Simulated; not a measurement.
# A Ti vacancy in perovskite SrTiO3, 39 atoms, charge −4, part 3 of 3

PAW. Earlier steps stand in the parts before.

## Step 4: The band

Contents of in.yaml:

```yaml
crystal:
  lattice:
    - [7.782821, 0.000000, 0.000000]
    - [0.000000, 7.782821, 0.000000]
    - [0.000000, 0.000000, 7.782821]
  atoms:
    - { symbol: Sr, position: [0.020363, 0.019539, 0.021645] }
    - { symbol: Sr, position: [0.023371, 0.020677, 0.484076] }
    - { symbol: Sr, position: [0.018785, 0.483032, 0.021395] }
    - { symbol: Sr, position: [0.025402, 0.486941, 0.481367] }
    - { symbol: Sr, position: [0.483908, 0.020786, 0.020588] }
    - { symbol: Sr, position: [0.482292, 0.025682, 0.485983] }
    - { symbol: Sr, position: [0.483994, 0.479461, 0.024735] }
    - { symbol: Sr, position: [0.493774, 0.491961, 0.492266] }
    - { symbol: Ti, position: [0.252797, 0.258101, 0.749657] }
    - { symbol: Ti, position: [0.259222, 0.748880, 0.254055] }
    - { symbol: Ti, position: [0.260574, 0.752199, 0.755832] }
    - { symbol: Ti, position: [0.749967, 0.253416, 0.258609] }
    - { symbol: Ti, position: [0.755120, 0.259802, 0.752783] }
    - { symbol: Ti, position: [0.752801, 0.755446, 0.260690] }
    - { symbol: Ti, position: [0.759501, 0.758778, 0.759225] }
    - { symbol: O, position: [0.256393, 0.238439, 0.984582] }
    - { symbol: O, position: [0.239737, 0.253951, 0.513047] }
    - { symbol: O, position: [0.213776, 0.759288, 0.993856] }
    - { symbol: O, position: [0.280941, 0.736119, 0.500891] }
    - { symbol: O, position: [0.741151, 0.281269, 0.993955] }
    - { symbol: O, position: [0.755931, 0.210439, 0.501859] }
    - { symbol: O, position: [0.783653, 0.712151, 0.993187] }
    - { symbol: O, position: [0.704994, 0.777380, 0.494562] }
    - { symbol: O, position: [0.984896, 0.251813, 0.239893] }
    - { symbol: O, position: [0.994391, 0.213845, 0.759331] }
    - { symbol: O, position: [0.993811, 0.745870, 0.282308] }
    - { symbol: O, position: [0.993242, 0.781032, 0.709892] }
    - { symbol: O, position: [0.513123, 0.242962, 0.253698] }
    - { symbol: O, position: [0.501256, 0.279723, 0.738221] }
    - { symbol: O, position: [0.501719, 0.750741, 0.209893] }
    - { symbol: O, position: [0.494679, 0.705880, 0.778725] }
    - { symbol: O, position: [0.244117, 0.984274, 0.255998] }
    - { symbol: O, position: [0.280983, 0.993202, 0.739447] }
    - { symbol: O, position: [0.248307, 0.512882, 0.237417] }
    - { symbol: O, position: [0.210833, 0.501117, 0.756815] }
    - { symbol: O, position: [0.754278, 0.994203, 0.214088] }
    - { symbol: O, position: [0.711719, 0.992997, 0.782213] }
    - { symbol: O, position: [0.743037, 0.501030, 0.280733] }
    - { symbol: O, position: [0.777948, 0.494242, 0.706335] }
  symmetry: { detect: false }
kpoints:
  mp_grid: { grid: [1, 1, 1], shift: [0.25, 0.25, 0.25] }
hamiltonian:
  xc: pbesol
total_charge: -4
scf:
  occupations: { method: fermi_dirac, width: 0.01 }
neb:
  images: 5
  f_tol: 0.06
  max_iterations: 90
  relax_end_points: true
  final_atoms:
    - { symbol: Sr, position: [0.020363, 0.019539, 0.021645] }
    - { symbol: Sr, position: [0.023371, 0.020677, 0.484076] }
    - { symbol: Sr, position: [0.018785, 0.483032, 0.021395] }
    - { symbol: Sr, position: [0.025402, 0.486941, 0.481367] }
    - { symbol: Sr, position: [0.483908, 0.020786, 0.020588] }
    - { symbol: Sr, position: [0.482292, 0.025682, 0.485983] }
    - { symbol: Sr, position: [0.483994, 0.479461, 0.024735] }
    - { symbol: Sr, position: [0.493774, 0.491961, 0.492266] }
    - { symbol: Ti, position: [0.252797, 0.258101, 0.749657] }
    - { symbol: Ti, position: [0.250000, 0.250000, 0.250000] }
    - { symbol: Ti, position: [0.260574, 0.752199, 0.755832] }
    - { symbol: Ti, position: [0.749967, 0.253416, 0.258609] }
    - { symbol: Ti, position: [0.755120, 0.259802, 0.752783] }
    - { symbol: Ti, position: [0.752801, 0.755446, 0.260690] }
    - { symbol: Ti, position: [0.759501, 0.758778, 0.759225] }
    - { symbol: O, position: [0.256393, 0.238439, 0.984582] }
    - { symbol: O, position: [0.239737, 0.253951, 0.513047] }
    - { symbol: O, position: [0.213776, 0.759288, 0.993856] }
    - { symbol: O, position: [0.280941, 0.736119, 0.500891] }
    - { symbol: O, position: [0.741151, 0.281269, 0.993955] }
    - { symbol: O, position: [0.755931, 0.210439, 0.501859] }
    - { symbol: O, position: [0.783653, 0.712151, 0.993187] }
    - { symbol: O, position: [0.704994, 0.777380, 0.494562] }
    - { symbol: O, position: [0.984896, 0.251813, 0.239893] }
    - { symbol: O, position: [0.994391, 0.213845, 0.759331] }
    - { symbol: O, position: [0.993811, 0.745870, 0.282308] }
    - { symbol: O, position: [0.993242, 0.781032, 0.709892] }
    - { symbol: O, position: [0.513123, 0.242962, 0.253698] }
    - { symbol: O, position: [0.501256, 0.279723, 0.738221] }
    - { symbol: O, position: [0.501719, 0.750741, 0.209893] }
    - { symbol: O, position: [0.494679, 0.705880, 0.778725] }
    - { symbol: O, position: [0.244117, 0.984274, 0.255998] }
    - { symbol: O, position: [0.280983, 0.993202, 0.739447] }
    - { symbol: O, position: [0.248307, 0.512882, 0.237417] }
    - { symbol: O, position: [0.210833, 0.501117, 0.756815] }
    - { symbol: O, position: [0.754278, 0.994203, 0.214088] }
    - { symbol: O, position: [0.711719, 0.992997, 0.782213] }
    - { symbol: O, position: [0.743037, 0.501030, 0.280733] }
    - { symbol: O, position: [0.777948, 0.494242, 0.706335] }
```

Command:

```
dft run in.yaml --threads 4 --pin off --max-ram 58900MiB --runs-dir r --events-out ev --progress --plain --backend cuda --devices 0, --max-vram 37GiB
```

Standard output:

```text
Pseudopotentials: kind: paw
Functional definition: PBEsol
  exchange = pbesol_x
  correlation = pbesol_c
parallel-image band execution: 3 concurrent image workers
NEB image 0
Crystal: 39 atoms, lattice volume = 471.423 Å³
Basis set: ecut = 420 eV, 9171 PW (Γ), exchange–correlation on 108×108×108 points (8 copies of the dense FFT grid, shifted against one another)
Bands: 195, of which v1, the nominal top of the filled ones, is band 156 counted from 1 (155 counted from 0)
Symmetry: 1 space group operations
k-points: 1
Non-local potential: Sr, projectors of the file, l = 0: 3, l = 1: 2, l = 2: 2
Non-local potential: Ti, projectors of the file, l = 0: 3, l = 1: 2, l = 2: 3, l = 3: 1
Non-local potential: O, projectors of the file, l = 0: 2, l = 1: 2, l = 2: 1
PAW form: soft (Blöchl's): semilocal exchange-correlation on the pseudo side does not see the compensation charge
PAW frozen core: Sr, regenerated for the run's functional, and the local potential with it (the file was generated under x = pbe(κ = 0.804, μ = 0.2195149727645171), c = pbe(β = 0.06672455060314922))
PAW frozen core: Ti, regenerated for the run's functional, and the local potential with it (the file was generated under x = pbe(κ = 0.804, μ = 0.2195149727645171), c = pbe(β = 0.06672455060314922))
PAW frozen core: O, regenerated for the run's functional, and the local potential with it (the file was generated under x = pbe(κ = 0.804, μ = 0.2195149727645171), c = pbe(β = 0.06672455060314922))
PAW one-centre angular grid: Sr, 110 points (default); XC on 64 Gauss nodes
PAW one-centre angular grid: Ti, 590 points (default); XC on 64 Gauss nodes
PAW one-centre angular grid: O, 110 points (default); XC on 64 Gauss nodes
Initial density: superposition of atomic densities (neutral atoms scaled as one to the charged cell's electrons: chi_scale 0, normalization atom), corrected by the library's trained network
Initial wavefunctions: pseudopotential atomic-orbital guess
Functional: x = pbesol(κ = 0.804, μ = 0.12345679012345678), c = pbesol(β = 0.046)
SCF iter   1: F=—  HF=-58733.679731 eV  |F-HF|=—  |Δ(HF+E_count)|=         —  Δρ=3.48e-2  dr2=6.35e0  ethr=1.77e-3  ⟨swp⟩=6.0  Hψ=872  notcnv=0  defer=16
preconditioner: auto → Resta (q_TF=auto, 2.547 Å⁻¹)  ε∞=5.3  [insulator: Δε(μ)=3.453 eV  Ē_g=12.798 eV  σ=0.010 eV  W_gap=1.00  n_scr=122 (ndim 8)  ℏωp=26.5 eV  f_vac=0.003  D(μ)=0.00/eV (n_scr^D=0)  ε∞_Penn≈5.3]
SCF iter   2: F=—  HF=-58732.090259 eV  |F-HF|=—  |Δ(HF+E_count)|=    1.59e0  Δρ=1.30e-2  dr2=1.37e0  ethr=1.77e-3  ⟨swp⟩=2.0  Hψ=302  notcnv=0  defer=33
SCF iter   3: F=—  HF=-58731.766292 eV  |F-HF|=—  |Δ(HF+E_count)|=   3.24e-1  Δρ=3.16e-3  dr2=9.82e-2  ethr=4.38e-4  ⟨swp⟩=3.0  Hψ=245  notcnv=0  defer=33
SCF iter   4: F=—  HF=-58731.746986 eV  |F-HF|=—  |Δ(HF+E_count)|=   1.93e-2  Δρ=9.72e-4  dr2=7.04e-3  ethr=3.15e-5  ⟨swp⟩=3.0  Hψ=325  notcnv=0  defer=33
SCF iter   5: F=—  HF=-58731.747394 eV  |F-HF|=—  |Δ(HF+E_count)|=   4.08e-4  Δρ=3.81e-4  dr2=7.01e-4  ethr=2.26e-6  ⟨swp⟩=4.0  Hψ=243  notcnv=0  defer=33
SCF iter   6: F=—  HF=-58731.746993 eV  |F-HF|=—  |Δ(HF+E_count)|=   4.01e-4  Δρ=1.21e-4  dr2=9.42e-5  ethr=2.25e-7  ⟨swp⟩=2.0  Hψ=279  notcnv=0  defer=33
SCF iter   7: F=—  HF=-58731.747478 eV  |F-HF|=—  |Δ(HF+E_count)|=   4.85e-4  Δρ=3.43e-5  dr2=6.38e-6  ethr=3.02e-8  ⟨swp⟩=2.0  Hψ=323  notcnv=0  defer=33
SCF iter   8: F=—  HF=-58731.747483 eV  |F-HF|=—  |Δ(HF+E_count)|=   5.07e-6  Δρ=9.33e-6  dr2=5.09e-7  ethr=2.05e-9  ⟨swp⟩=2.0  Hψ=290  notcnv=0  defer=33
SCF iter   9: F=-58731.747483 eV  HF=-58731.747483 eV  |F-HF|=1.66e-8  |Δ(HF+E_count)|=   4.89e-7  Δρ=3.61e-6  dr2=5.61e-8  ethr=3.21e-11  ⟨swp⟩=5.0  Hψ=676  notcnv=0
SCF 1 converged in 9 iterations: F = -58731.747483 eV  dr2 = 5.61e-8
NSCF: frozen V_eff on 1 k-points
NEB image 6
[... 10 lines left out ...]
NSCF: frozen V_eff on 1 k-points
NEB end point (image 0): max|allowed force component| = 2.331e-2 eV/Å (the criterion of neb.relax_end_points is 1.200e-2)
NEB end point (image 6): max|allowed force component| = 4.946e0 eV/Å (the criterion of neb.relax_end_points is 1.200e-2)
NEB image 0, for its relaxation
[... 2 lines left out ...]
[... from here the SCF cycle lines were not kept, up to the last twenty ...]
[... 1 line left out ...]
NEB image 0, for its relaxation
[... 1 line left out ...]
NEB image 0, for its relaxation
[... 1 line left out ...]
NEB image 0, for its relaxation
[... 1 line left out ...]
NEB image 0
[... 1 line left out ...]
NSCF: frozen V_eff on 1 k-points
NEB end point (image 0): relaxed in 24 SCF iterations, 0.001426 eV lower, largest move of an atom 0.024 Å; not tested for a saddle point
NEB image 6, for its relaxation
[... 1 line left out ...]
NEB image 6, for its relaxation
[... 1 line left out ...]
NEB image 6, for its relaxation
[... 1 line left out ...]
NEB image 6, for its relaxation
[... 1 line left out ...]
NEB image 6, for its relaxation
[... 1 line left out ...]
NEB image 6, for its relaxation
[... 1 line left out ...]
NEB image 6, for its relaxation
[... 1 line left out ...]
NEB image 6
[... 1 line left out ...]
NSCF: frozen V_eff on 1 k-points
NEB end point (image 6): relaxed in 52 SCF iterations, 5.924328 eV lower, largest move of an atom 0.313 Å; not tested for a saddle point
NEB image 1
[... 1 line left out ...]
NEB image 2
[... 2 lines left out ...]
NEB image 3
[... 1 line left out ...]
NEB image 4
[... 2 lines left out ...]
NEB image 5
[... from here on, the SCF cycles and remarks between the steps are left out, and one step in 2 is shown ...]
NEB iter   1: max|band force component| = 6.294e4 eV/Å  barrier→ = 6383.7269 eV  barrier← = 6383.7270 eV  Δτ_max = 0.2000 Å  (159 SCF iters)
NEB iter   2: max|band force component| = 2.868e3 eV/Å  barrier→ = 536.1529 eV  barrier← = 536.1530 eV  Δτ_max = 0.2000 Å  (74 SCF iters)
NEB iter   4: max|band force component| = 1.640e3 eV/Å  barrier→ = 316.3981 eV  barrier← = 316.3981 eV  Δτ_max = 0.2000 Å  (68 SCF iters)
NEB iter   6: max|band force component| = 6.731e2 eV/Å  barrier→ = 154.2300 eV  barrier← = 154.2301 eV  Δτ_max = 0.2000 Å  (57 SCF iters)
NEB iter   8: max|band force component| = 1.462e2 eV/Å  barrier→ = 77.5758 eV  barrier← = 77.5758 eV  Δτ_max = 0.2000 Å  (67 SCF iters)
NEB iter  10: max|band force component| = 3.862e1 eV/Å  barrier→ = 30.6906 eV  barrier← = 30.6907 eV  Δτ_max = 0.2000 Å  (61 SCF iters)
NEB iter  12: max|band force component| = 2.181e1 eV/Å  barrier→ = 18.7621 eV  barrier← = 18.7622 eV  Δτ_max = 0.1024 Å  (46 SCF iters)
NEB iter  14: max|band force component| = 3.830e0 eV/Å  barrier→ = 11.5739 eV  barrier← = 11.5740 eV  Δτ_max = 0.2000 Å  (41 SCF iters)
NEB iter  16: max|band force component| = 2.581e0 eV/Å  barrier→ = 7.1516 eV  barrier← = 7.1517 eV  Δτ_max = 0.2000 Å  (42 SCF iters)
NEB iter  18: max|band force component| = 1.605e0 eV/Å  barrier→ = 6.4919 eV  barrier← = 6.4920 eV  Δτ_max = 0.0994 Å  (40 SCF iters)
NEB iter  20: max|band force component| = 2.698e0 eV/Å  barrier→ = 5.9838 eV  barrier← = 5.9839 eV  CI = image 4  Δτ_max = 0.1849 Å  (36 SCF iters)
NEB iter  22: max|band force component| = 3.825e-1 eV/Å  barrier→ = 6.2452 eV  barrier← = 6.2452 eV  CI = image 4  Δτ_max = 0.1929 Å  (36 SCF iters)
NEB iter  24: max|band force component| = 4.080e-1 eV/Å  barrier→ = 6.0126 eV  barrier← = 6.0127 eV  CI = image 4  Δτ_max = 0.2000 Å  (38 SCF iters)
NEB iter  26: max|band force component| = 4.253e-1 eV/Å  barrier→ = 5.6189 eV  barrier← = 5.6189 eV  CI = image 4  Δτ_max = 0.2000 Å  (39 SCF iters)
NEB iter  28: max|band force component| = 7.107e-1 eV/Å  barrier→ = 5.3981 eV  barrier← = 5.3982 eV  CI = image 3  Δτ_max = 0.1986 Å  (38 SCF iters)
NEB iter  30: max|band force component| = 6.690e-1 eV/Å  barrier→ = 5.4747 eV  barrier← = 5.4748 eV  CI = image 3  Δτ_max = 0.0998 Å  (40 SCF iters)
NEB iter  32: max|band force component| = 3.753e-1 eV/Å  barrier→ = 5.3570 eV  barrier← = 5.3571 eV  CI = image 3  Δτ_max = 0.1047 Å  (39 SCF iters)
NEB iter  34: max|band force component| = 1.729e0 eV/Å  barrier→ = 5.3235 eV  barrier← = 5.3236 eV  CI = image 3  Δτ_max = 0.1000 Å  (36 SCF iters)
NEB iter  36: max|band force component| = 2.591e-1 eV/Å  barrier→ = 5.3119 eV  barrier← = 5.3120 eV  CI = image 3  Δτ_max = 0.1955 Å  (34 SCF iters)
NEB iter  38: max|band force component| = 1.863e-1 eV/Å  barrier→ = 5.2967 eV  barrier← = 5.2968 eV  CI = image 3  Δτ_max = 0.0664 Å  (35 SCF iters)
NEB iter  40: max|band force component| = 1.644e-1 eV/Å  barrier→ = 5.2878 eV  barrier← = 5.2879 eV  CI = image 3  Δτ_max = 0.0334 Å  (33 SCF iters)
NEB iter  42: max|band force component| = 1.355e-1 eV/Å  barrier→ = 5.2880 eV  barrier← = 5.2881 eV  CI = image 3  Δτ_max = 0.0334 Å  (34 SCF iters)
NEB iter  44: max|band force component| = 1.578e-1 eV/Å  barrier→ = 5.2923 eV  barrier← = 5.2924 eV  CI = image 3  Δτ_max = 0.0167 Å  (31 SCF iters)
NEB iter  46: max|band force component| = 1.829e-1 eV/Å  barrier→ = 5.2938 eV  barrier← = 5.2939 eV  CI = image 3  Δτ_max = 0.0167 Å  (30 SCF iters)
NEB iter  48: max|band force component| = 2.453e-1 eV/Å  barrier→ = 5.2920 eV  barrier← = 5.2921 eV  CI = image 3  Δτ_max = 0.0167 Å  (33 SCF iters)
NEB iter  50: max|band force component| = 2.199e-1 eV/Å  barrier→ = 5.2937 eV  barrier← = 5.2938 eV  CI = image 3  Δτ_max = 0.0167 Å  (33 SCF iters)
NEB iter  52: max|band force component| = 2.659e-1 eV/Å  barrier→ = 5.2962 eV  barrier← = 5.2962 eV  CI = image 3  Δτ_max = 0.0334 Å  (34 SCF iters)
NEB iter  54: max|band force component| = 3.775e-1 eV/Å  barrier→ = 5.2983 eV  barrier← = 5.2984 eV  CI = image 3  Δτ_max = 0.0667 Å  (35 SCF iters)
NEB iter  56: max|band force component| = 5.741e-1 eV/Å  barrier→ = 5.3040 eV  barrier← = 5.3041 eV  CI = image 3  Δτ_max = 0.0670 Å  (40 SCF iters)
NEB iter  58: max|band force component| = 2.513e-1 eV/Å  barrier→ = 5.2924 eV  barrier← = 5.2925 eV  CI = image 3  Δτ_max = 0.1337 Å  (36 SCF iters)
NEB iter  60: max|band force component| = 2.483e-1 eV/Å  barrier→ = 5.3004 eV  barrier← = 5.3005 eV  CI = image 3  Δτ_max = 0.1337 Å  (37 SCF iters)
NEB iter  62: max|band force component| = 6.382e-1 eV/Å  barrier→ = 5.3478 eV  barrier← = 5.3479 eV  CI = image 3  Δτ_max = 0.0665 Å  (38 SCF iters)
NEB iter  64: max|band force component| = 4.194e-1 eV/Å  barrier→ = 5.3294 eV  barrier← = 5.3295 eV  CI = image 3  Δτ_max = 0.1322 Å  (34 SCF iters)
NEB iter  66: max|band force component| = 3.536e-1 eV/Å  barrier→ = 5.3140 eV  barrier← = 5.3141 eV  CI = image 3  Δτ_max = 0.1309 Å  (38 SCF iters)
NEB iter  68: max|band force component| = 1.838e-1 eV/Å  barrier→ = 5.2883 eV  barrier← = 5.2884 eV  CI = image 3  Δτ_max = 0.0669 Å  (32 SCF iters)
NEB iter  70: max|band force component| = 3.196e-1 eV/Å  barrier→ = 5.2932 eV  barrier← = 5.2933 eV  CI = image 3  Δτ_max = 0.0671 Å  (33 SCF iters)
NEB iter  72: max|band force component| = 3.584e-1 eV/Å  barrier→ = 5.2897 eV  barrier← = 5.2897 eV  CI = image 3  Δτ_max = 0.1334 Å  (35 SCF iters)
NEB iter  74: max|band force component| = 1.033e0 eV/Å  barrier→ = 5.2852 eV  barrier← = 5.2853 eV  CI = image 3  Δτ_max = 0.0667 Å  (37 SCF iters)
NEB iter  76: max|band force component| = 1.846e0 eV/Å  barrier→ = 5.3000 eV  barrier← = 5.3001 eV  CI = image 3  Δτ_max = 0.1976 Å  (37 SCF iters)
NEB iter  78: max|band force component| = 2.874e0 eV/Å  barrier→ = 5.3181 eV  barrier← = 5.3182 eV  CI = image 3  Δτ_max = 0.2000 Å  (39 SCF iters)
NEB iter  80: max|band force component| = 1.023e0 eV/Å  barrier→ = 5.3183 eV  barrier← = 5.3184 eV  CI = image 3  Δτ_max = 0.1989 Å  (37 SCF iters)
NEB iter  82: max|band force component| = 1.170e0 eV/Å  barrier→ = 5.3836 eV  barrier← = 5.3837 eV  CI = image 3  Δτ_max = 0.2000 Å  (37 SCF iters)
NEB iter  84: max|band force component| = 1.741e0 eV/Å  barrier→ = 5.5451 eV  barrier← = 5.5452 eV  CI = image 3  Δτ_max = 0.1995 Å  (36 SCF iters)
NEB iter  86: max|band force component| = 1.438e0 eV/Å  barrier→ = 5.5087 eV  barrier← = 5.5088 eV  CI = image 3  Δτ_max = 0.1987 Å  (38 SCF iters)
NEB iter  88: max|band force component| = 4.798e0 eV/Å  barrier→ = 5.5321 eV  barrier← = 5.5321 eV  CI = image 3  Δτ_max = 0.0992 Å  (39 SCF iters)
NEB iter  90: max|band force component| = 3.068e0 eV/Å  barrier→ = 5.6893 eV  barrier← = 5.6893 eV  CI = image 3  Δτ_max = 0.1007 Å  (40 SCF iters)
Step failed. What follows is not a result of the run: it is the report of the last solve that finished, which converged after 9 SCF iterations.
Free energy (F): -58728.823397 eV
Harris-Foulkes:  -58728.823397 eV  (|F-HF|=8.68e-9)
Internal energy: -58728.823397 eV  (E = F + TS)
E sigma→0 (E₀):  -58728.823397 eV
Fermi energy:    11.008628 eV
--- Per-component energies (eV) ---
  E_band       = -1563.411052
  E_kinetic    = 8195.390861
  E_local      = -19308.472501  (includes V_loc(G=0)·N_el)
  E_nonlocal   = 2833.882349
  E_hartree    = 6787.296227
  E_xc         = -3873.077182
  E_vxc        = -4484.777314  (∫ρ·V_xc dr)
  E_paw        = -31965.775294  (= ΣΔE_a)
  E_vpaw       = -2374.088390  (= ΣTr[D̂ρ^β])
  E_aug_tail   = 0.059563  (compensation charges beyond the density's cutoff)
  E_ewald      = -21401.024800
  E_core_change = 2.897379  (= ΣΔE_core)
  E_smearing   = -0.000000  (= −TS)
  E_closure    = 0.000000  (closes the sum)
  E_deformation_potential = -79.973226  (in the stress; not in F)
  Σ components = -58728.823397   (vs F -58728.823397, Δ=0.00e0)
--- Forces (eV/Å), atoms counted from 1 ---
  atom   1  Sr     2.28535978     0.97895106     1.10877688
  atom   2  Sr     1.93906001     0.10972833    -0.21932233
[... 1 atom left out ...]
  atom   4  Sr     1.58115291    -0.07466004    -1.25144219
  atom   5  Sr    -2.41472477     0.39080736     0.08756189
  atom   6  Sr    -1.38818595    -0.64848325    -0.83961991
[... 9 atoms left out ...]
  atom  16  O      0.26562559    -0.14588679    -0.49997620
  atom  17  O     -0.28190864     0.45240446     1.47240518
[... 6 atoms left out ...]
  atom  24  O     -1.53312230    -0.06575425    -0.23381920
[... 3 atoms left out ...]
  atom  28  O      1.60349220     0.17284156    -0.06959965
[... 3 atoms left out ...]
  atom  32  O      0.25799793    -0.70362682     0.11316525
[... 1 atom left out ...]
  atom  34  O      0.23842272     1.32984898    -0.28335208
[... 5 atoms left out ...]
  max |Σ_I F_I| component: 8.14e-5 eV/Å
--- Band table (eV) ---
[... 1 line left out ...]
End of that report.
Error: NEB band did not converge after 90 iterations: max|band force component| = 3.07e0 eV/Å (threshold 6.0e-2); raise `neb.max_iterations` in a new run, which can start from the last band evaluated (`neb.initial_path`, with `crystal.atoms` and `neb.final_atoms` set to its first and last images), add images, or start from endpoints closer to local minima. Where this run's directory can be resumed [...]
a run's events are kept only if it was started with --events-out <file>, and are in that file
```

Run time: 2 min. Hardware: 1 × NVIDIA H100 80GB HBM3 with 4 threads of AMD EPYC 7R13, shared host.

The band did not converge, so it gives no barrier.

## Step 5: What came out

This closing draws on all 3 parts.

```
             level        time  top filled to lowest empty (eV)
PBEsol, relaxation  11 s (GPU)                             2.46
             HSE06  11 s (GPU)                             4.12
```

| quantity | value |
| --- | --- |
| relaxation | 15 recorded steps, 4.49 eV gained |
| largest shift | 0.42 Å (O37 and others alike) |

Relaxation gains 4.49 eV, with shifts up to 0.42 Å (O37 and others alike). At the same k points, PBEsol gives a spacing 1.66 eV smaller than the 4.12 eV of HSE06. In a defect cell this spacing can involve defect levels, so it need not be the gap.
